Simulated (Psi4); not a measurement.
# GeH3S (SMILES [S][GeH3]) at UB3LYP/cc-pVDZ (sweep point 6)

Aim: the vertical ionisation energy of GeH3S at UB3LYP/cc-pVDZ (sweep point 6), from 2 runs. Input form: a Python script.

The results are computed with Psi4 1.11.

4 further runs of the same task are left out: 4 set aside as unsound or not needed.

### Step 1. The system as given

GeH3S: 5 atoms, total charge 0, spin state doublet. SMILES: `[S][GeH3]`. Geometry: relaxed at PBE0-D4/def2-TZVP.

Bond lengths: S1–Ge2 2.210 Å, Ge2–H3 1.536 Å, Ge2–H4 1.538 Å, Ge2–H5 1.536 Å. Angles: S1–Ge2–H3 110.7°, S1–Ge2–H4 104.4°, S1–Ge2–H5 110.7°, H3–Ge2–H4 110.3°, H3–Ge2–H5 110.4°, H4–Ge2–H5 110.3°.

### Step 2. The energy at UB3LYP/cc-pVDZ (sweep point 6)

job.py

```python
import psi4

psi4.set_memory(1600000000)
psi4.set_num_threads(1)
psi4.core.set_output_file('output.dat', False)

m = psi4.geometry("""
0 2
S      1.402000    -0.324400     1.480500
Ge    -0.107800     0.003300    -0.099700
H     -1.018500     1.187500     0.257300
H      0.717800     0.325900    -1.356400
H     -0.943600    -1.265900    -0.323200
symmetry c1
""")

psi4.set_options({
    'basis': 'cc-pVDZ',
    'reference': 'uks',
    'puream': True,
    'scf_type': 'pk',
    'dft_radial_points': 99,
    'dft_spherical_points': 590,
    'd_convergence': 1e-08,
    'e_convergence': 1e-08,
    'maxiter': 150,
})

e_tot, wfn = psi4.energy('B3LYP', return_wfn=True)
print(f'total energy {e_tot:.8f} hartree = {e_tot * 27.211386:.5f} eV')
```

Run with:

```sh
$ python job.py
```

output.dat (excerpt; [...] marks lines left out):

```text
[...]
  Running in c1 symmetry.
[...]
  Nuclear repulsion =  164.574407384303015
[...]
  Multiplicity = 2
[...]
  Nalpha       = 26
  Nbeta        = 25
[...]
    Number of basis functions: 60
[...]
   @UKS iter   1: -2476.24379407274546   -2.82869e+00   1.94833e-02 DIIS/ADIIS
[...]
   @UKS iter  12: -2477.00057988909839   -3.18323e-12   7.30554e-09 DIIS
[...]
   @S^2 Observed:                7.529840059E-01
[...]
    Orbital Energies [Eh]
    ---------------------
    Alpha Occupied:
       1A   -398.802422     2A    -88.891459     3A    -49.845228
       4A    -44.367373     5A    -44.366675     6A    -44.366459
       7A     -7.953161     8A     -6.260140     9A     -5.923854
      10A     -5.912787    11A     -5.905632    12A     -4.432568
      13A     -4.430027    14A     -4.429314    15A     -1.250813
      16A     -1.249729    17A     -1.248791    18A     -1.246263
      19A     -1.246134    20A     -0.718275    21A     -0.553119
      22A     -0.375986    23A     -0.365478    24A     -0.336066
      25A     -0.300516    26A     -0.261224
    Alpha Virtual:
[...]
  @UKS Final Energy: -2477.00057988909839
   => Energetics <=
    Nuclear Repulsion Energy =            164.5744073843030151
    One-Electron Energy =               -3773.4667022019061733
    Two-Electron Energy =                1217.0592734611586820
    DFT Exchange-Correlation Energy =     -85.1675585326534161
    Empirical Dispersion Energy =           0.0000000000000000
    VV10 Nonlocal Energy =                  0.0000000000000000
    Total Energy =                      -2477.0005798890979349
[...]
 Multipole Moments:
 ------------------------------------------------------------------------------------
     Multipole            Electronic (a.u.)      Nuclear  (a.u.)        Total (a.u.)
 ------------------------------------------------------------------------------------
 L = 1.  Multiply by 2.5417464519 to convert [e a0] to [Debye]
 Dipole X            :         -2.3926209            2.0172797           -0.3753413
 Dipole Y            :          0.4825765           -0.4002054            0.0823710
 Dipole Z            :         -2.3488997            1.9523111           -0.3965886
 Magnitude           :                                                    0.5522215
[...]
```

The script printed:

```text
total energy -2477.00057989 hartree = -67402.61890 eV
```

Run time: 22 s. Hardware: 1 thread of AMD EPYC 7R43 (Zen 3), shared host; peak memory 0.93 GiB.

### Step 3. The singlet cation

run.py

```python
import psi4

psi4.set_memory(1600000000)
psi4.set_num_threads(1)
psi4.core.set_output_file('output.dat', False)

mol = psi4.geometry("""
1 1
S      1.402000    -0.324400     1.480500
Ge    -0.107800     0.003300    -0.099700
H     -1.018500     1.187500     0.257300
H      0.717800     0.325900    -1.356400
H     -0.943600    -1.265900    -0.323200
symmetry c1
""")

options = {'basis': 'cc-pVDZ', 'puream': True, 'scf_type': 'pk', 'dft_radial_points': 99, 'dft_spherical_points': 590, 'd_convergence': 1e-08, 'e_convergence': 1e-08}
psi4.set_options(options)

e_tot = psi4.energy('b3lyp')
print('E =', round(e_tot, 9))
for k, v in sorted(psi4.core.scalar_variables().items()):
    print(f'{k:45s} {v:18.10f}')
```

Run with:

```sh
$ python run.py
```

output.dat (excerpt; [...] marks lines left out):

```text
[...]
  Running in c1 symmetry.
[...]
  Nuclear repulsion =  164.574407384303015
[...]
  Multiplicity = 1
[...]
  Nalpha       = 25
  Nbeta        = 25
[...]
    Number of basis functions: 60
[...]
   @RKS iter   1: -2475.81836695848187   -2.40326e+00   1.97764e-02 DIIS/ADIIS
[...]
   @RKS iter  14: -2476.60256877930533   -5.45697e-12   2.61322e-09 DIIS
[...]
    Orbital Energies [Eh]
    ---------------------
    Doubly Occupied:
       1A   -399.041774     2A    -89.219081     3A    -50.085037
       4A    -44.607532     5A    -44.606525     6A    -44.605725
       7A     -8.274969     8A     -6.499841     9A     -6.247917
      10A     -6.231892    11A     -6.224857    12A     -4.673501
      13A     -4.670174    14A     -4.667084    15A     -1.492120
      16A     -1.490383    17A     -1.487589    18A     -1.485228
      19A     -1.484710    20A     -0.985526    21A     -0.788914
      22A     -0.603586    23A     -0.594303    24A     -0.588314
      25A     -0.521482
[...]
  @RKS Final Energy: -2476.60256877930533
   => Energetics <=
    Nuclear Repulsion Energy =            164.5744073843030151
    One-Electron Energy =               -3760.1717878910685613
    Two-Electron Energy =                1203.8858066427631002
    DFT Exchange-Correlation Energy =     -84.8909949153031675
    Empirical Dispersion Energy =           0.0000000000000000
    VV10 Nonlocal Energy =                  0.0000000000000000
    Total Energy =                      -2476.6025687793053294
[...]
 Multipole Moments:
 ------------------------------------------------------------------------------------
     Multipole            Electronic (a.u.)      Nuclear  (a.u.)        Total (a.u.)
 ------------------------------------------------------------------------------------
 L = 1.  Multiply by 2.5417464519 to convert [e a0] to [Debye]
 Dipole X            :         -1.7270634            2.0172797            0.2902163
 Dipole Y            :          0.3942199           -0.4002054           -0.0059856
 Dipole Z            :         -1.8895211            1.9523111            0.0627900
 Magnitude           :                                                    0.2969914
[...]
```

The script printed:

```text
E = -2476.602568779
CURRENT ENERGY                                  -2476.6025687793
CURRENT REFERENCE ENERGY                        -2476.6025687793
DD SOLVATION ENERGY                                 0.0000000000
DFT FUNCTIONAL TOTAL ENERGY                     -2476.6025687793
DFT TOTAL ENERGY                                -2476.6025687793
DFT VV10 ENERGY                                     0.0000000000
DFT XC ENERGY                                     -84.8909949153
GRID ELECTRONS ALPHA                               25.0000000378
GRID ELECTRONS BETA                                25.0000000378
GRID ELECTRONS TOTAL                               50.0000000756
NUCLEAR REPULSION ENERGY                          164.5744073843
ONE-ELECTRON ENERGY                             -3760.1717878911
PCM POLARIZATION ENERGY                             0.0000000000
PE ENERGY                                           0.0000000000
SCF ITERATION ENERGY                            -2476.6025687793
SCF ITERATIONS                                     14.0000000000
SCF TOTAL ENERGY                                -2476.6025687793
TWO-ELECTRON ENERGY                              1203.8858066428
XC GRID RADIAL POINTS                              99.0000000000
XC GRID SPHERICAL POINTS                          590.0000000000
XC GRID TOTAL POINTS                           276159.0000000000
```

Run time: 19 s. Hardware: 1 thread of AMD EPYC 7R43 (Zen 3), shared host; peak memory 0.93 GiB.

### Step 4. Results

Level: UB3LYP/cc-pVDZ (sweep point 6).

| quantity | value |
| --- | --- |
| doublet GeH3S: total energy | -2477.00058 Eh |
| doublet GeH3S: dipole moment | 1.40 D |
| doublet GeH3S: HOMO energy (highest over α and β) | -6.76 eV |
| doublet GeH3S: LUMO energy (lowest over α and β) | -4.67 eV |
| doublet GeH3S: ⟨S²⟩ | 0.753 |
| singlet cation: total energy | -2476.60257 Eh |
| singlet cation: HOMO energy | -14.19 eV |
| singlet cation: LUMO energy | -13.32 eV |
| singlet cation: HOMO–LUMO gap | 0.87 eV |
| vertical ionisation energy (to the singlet cation) | 10.830 eV |

The vertical ionisation energy comes to 10.83 eV (250 kcal/mol). Only the singlet of the ionised species was computed; a triplet could lie lower.
